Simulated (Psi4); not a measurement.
**H2Te (hydrogen telluride) at MP2/def2-TZVPPD (core potential)**

What is the energy change on altering one bond length of H2Te (hydrogen telluride) at MP2/def2-TZVPPD (core potential)? 

The results are computed with Psi4 1.11.

### 1 The structure to begin with

H2Te: 3 atoms, total charge 0, spin state singlet. SMILES: `[TeH2]`. The coordinates come from a PBE0-D4/def2-TZVP relaxation.

Bond lengths: Te1–H2 1.656 Å, Te1–H3 1.656 Å. Angles: H2–Te1–H3 90.4°.

### 2 The energy at MP2/def2-TZVPPD (core potential)

job.inp

```
memory 1.6 GB

molecule {
  0 1
  Te     0.579000    -0.464000     0.259000
  H      0.251700     1.159200     0.266100
  H     -0.841600    -0.760100    -0.538300
  units angstrom
  symmetry c1
}

set {
  puream true
  e_convergence 1e-09
  d_convergence 1e-08
  scf_type pk
  num_frozen_docc 4
  mp2_type conv
}

e = energy("mp2/def2-TZVPPD")
print_variables()
```

On the command line:

```
$ psi4 -n 1 job.inp job.out
```

job.out:

```text
[...]
    !!!  WARNING: ECP capability is in beta. Please check occupations closely.  !!!
[...]
  Running in c1 symmetry.
[...]
  Nuclear repulsion =   15.565328682154320
[...]
  Multiplicity = 1
[...]
  Nalpha       = 13
  Nbeta        = 13
[...]
    Number of basis functions: 93
[...]
   @RHF iter   1:  -267.92754127275828   -2.09680e+00   7.28391e-03 DIIS/ADIIS
[...]
   @RHF iter  12:  -268.15377404318309   -1.30171e-11   4.95277e-09 DIIS
[...]
    Orbital Energies [Eh]
    ---------------------
    Doubly Occupied:
       1A     -7.122294     2A     -5.093167     3A     -5.089481
       4A     -5.083333     5A     -1.953452     6A     -1.949905
       7A     -1.942664     8A     -1.938701     9A     -1.938607
      10A     -0.830868    11A     -0.511885    12A     -0.444120
      13A     -0.326164
[...]
  @RHF Final Energy:  -268.15377404318309
   => Energetics <=
    Nuclear Repulsion Energy =             15.5653286821543198
    One-Electron Energy =                -498.9889210827091119
    Two-Electron Energy =                 215.2698183573717188
    Total Energy =                       -268.1537740431830912
[...]
 Multipole Moments:
 ------------------------------------------------------------------------------------
     Multipole            Electronic (a.u.)      Nuclear  (a.u.)        Total (a.u.)
 ------------------------------------------------------------------------------------
 L = 1.  Multiply by 2.5417464519 to convert [e a0] to [Debye]
 Dipole X            :          2.8220274           -2.8980308           -0.0760035
 Dipole Y            :         -1.9667174            2.0196176            0.0529002
 Dipole Z            :          0.0000000           -0.0000000            0.0000000
 Magnitude           :                                                    0.0926011
[...]
	SCS-MP2 Total Energy (a.u.)        :  -268.58720260307473
	SOS-MP2 Total Energy (a.u.)        :  -268.53261046677051
	SCSN-MP2 Total Energy (a.u.)       :  -268.44202052286931
[...]
	SOS-PI-MP2 Total Energy (a.u.)     :  -268.59574987070175
[...]
	MP2 Total Energy (a.u.)            :  -268.63324747175193
[...]
```

Wall time 5.1 s (1 thread of Intel Xeon 6975P-C (Granite Rapids), shared host); peak memory 0.52 GiB.

### 3 The distorted shape at the same level

h2te.dat

```
memory 1600 MB

molecule m {
  0 1
  Te     0.742645    -1.275574     0.255450
  H      0.251700     1.159200     0.266100
  H     -0.677955    -1.571674    -0.541850
  symmetry c1
}

set globals {
  basis           def2-TZVPPD
  reference       rhf
  puream          true
  e_convergence   1e-09
  d_convergence   1e-08
  scf_type        pk
  num_frozen_docc 4
  mp2_type        conv
}

e, wfn = energy('mp2', return_wfn=True)
```

On the command line:

```
$ psi4 -i h2te.dat -o h2te.out -n 1
```

h2te.out:

```text
[...]
    !!!  WARNING: ECP capability is in beta. Please check occupations closely.  !!!
[...]
  Running in c1 symmetry.
[...]
  Nuclear repulsion =   12.960325250207358
[...]
  Multiplicity = 1
[...]
  Nalpha       = 13
  Nbeta        = 13
[...]
    Number of basis functions: 93
[...]
   @RHF iter   1:  -267.63532144290673   -1.98063e+00   8.57688e-03 ADIIS/DIIS
[...]
   @RHF iter  14:  -268.06255505639922   -7.95808e-12   4.46693e-09 DIIS
[...]
    Orbital Energies [Eh]
    ---------------------
    Doubly Occupied:
       1A     -7.146212     2A     -5.117908     3A     -5.113092
       4A     -5.105118     5A     -1.976595     6A     -1.974604
       7A     -1.965698     8A     -1.960223     9A     -1.959514
      10A     -0.808504    11A     -0.483372    12A     -0.381876
      13A     -0.335659
[...]
  @RHF Final Energy:  -268.06255505639922
   => Energetics <=
    Nuclear Repulsion Energy =             12.9603252502073580
    One-Electron Energy =                -493.3890132765673684
    Two-Electron Energy =                 212.3661329699608018
    Total Energy =                       -268.0625550563992192
[...]
 Multipole Moments:
 ------------------------------------------------------------------------------------
     Multipole            Electronic (a.u.)      Nuclear  (a.u.)        Total (a.u.)
 ------------------------------------------------------------------------------------
 L = 1.  Multiply by 2.5417464519 to convert [e a0] to [Debye]
 Dipole X            :          3.0775769           -3.1137493           -0.0361724
 Dipole Y            :         -3.6143551            3.2546935           -0.3596616
 Dipole Z            :         -0.0000000           -0.0000000           -0.0000000
 Magnitude           :                                                    0.3614760
[...]
	SCS-MP2 Total Energy (a.u.)        :  -268.50394425829177
	SOS-MP2 Total Energy (a.u.)        :  -268.45006309595487
	SCSN-MP2 Total Energy (a.u.)       :  -268.34704759353815
[...]
	SOS-PI-MP2 Total Energy (a.u.)     :  -268.51464776921415
[...]
	MP2 Total Energy (a.u.)            :  -268.54712190970633
[...]
```

Run time: 5.7 s. Hardware: 1 thread of Intel Xeon 6975P-C (Granite Rapids), shared host; peak memory 0.52 GiB.

### 4 Outcome

At MP2/def2-TZVPPD (core potential), 4 core orbitals frozen:

```
                                                          quantity          value
                                         first shape: total energy  -268.63325 Eh
                  first shape: HOMO energy (Hartree–Fock orbitals)       -8.88 eV
                  first shape: LUMO energy (Hartree–Fock orbitals)        1.27 eV
                first shape: HOMO–LUMO gap (Hartree–Fock orbitals)       10.15 eV
          first shape: correlation energy (4 core orbitals frozen)     -479.5 mEh
                                     distorted shape: total energy  -268.54712 Eh
              distorted shape: HOMO energy (Hartree–Fock orbitals)       -9.13 eV
              distorted shape: LUMO energy (Hartree–Fock orbitals)       -0.62 eV
            distorted shape: HOMO–LUMO gap (Hartree–Fock orbitals)        8.51 eV
      distorted shape: correlation energy (4 core orbitals frozen)     -484.6 mEh
energy change with the Te1–H2 bond stretched from 1.656 to 2.484 Å       2.344 eV
```

What this shows: One bond (distorted shape) is far stretched, which a spin-restricted single reference describes badly; perturbation theory on it can break down and give far too much correlation. With the Te1–H2 bond stretched from 1.656 to 2.484 Å the energy rises by 2.34 eV (54 kcal/mol). The first shape isn't relaxed at this level, so the change isn't measured from a minimum. A restricted reference can't describe the breaking bond well at this length.
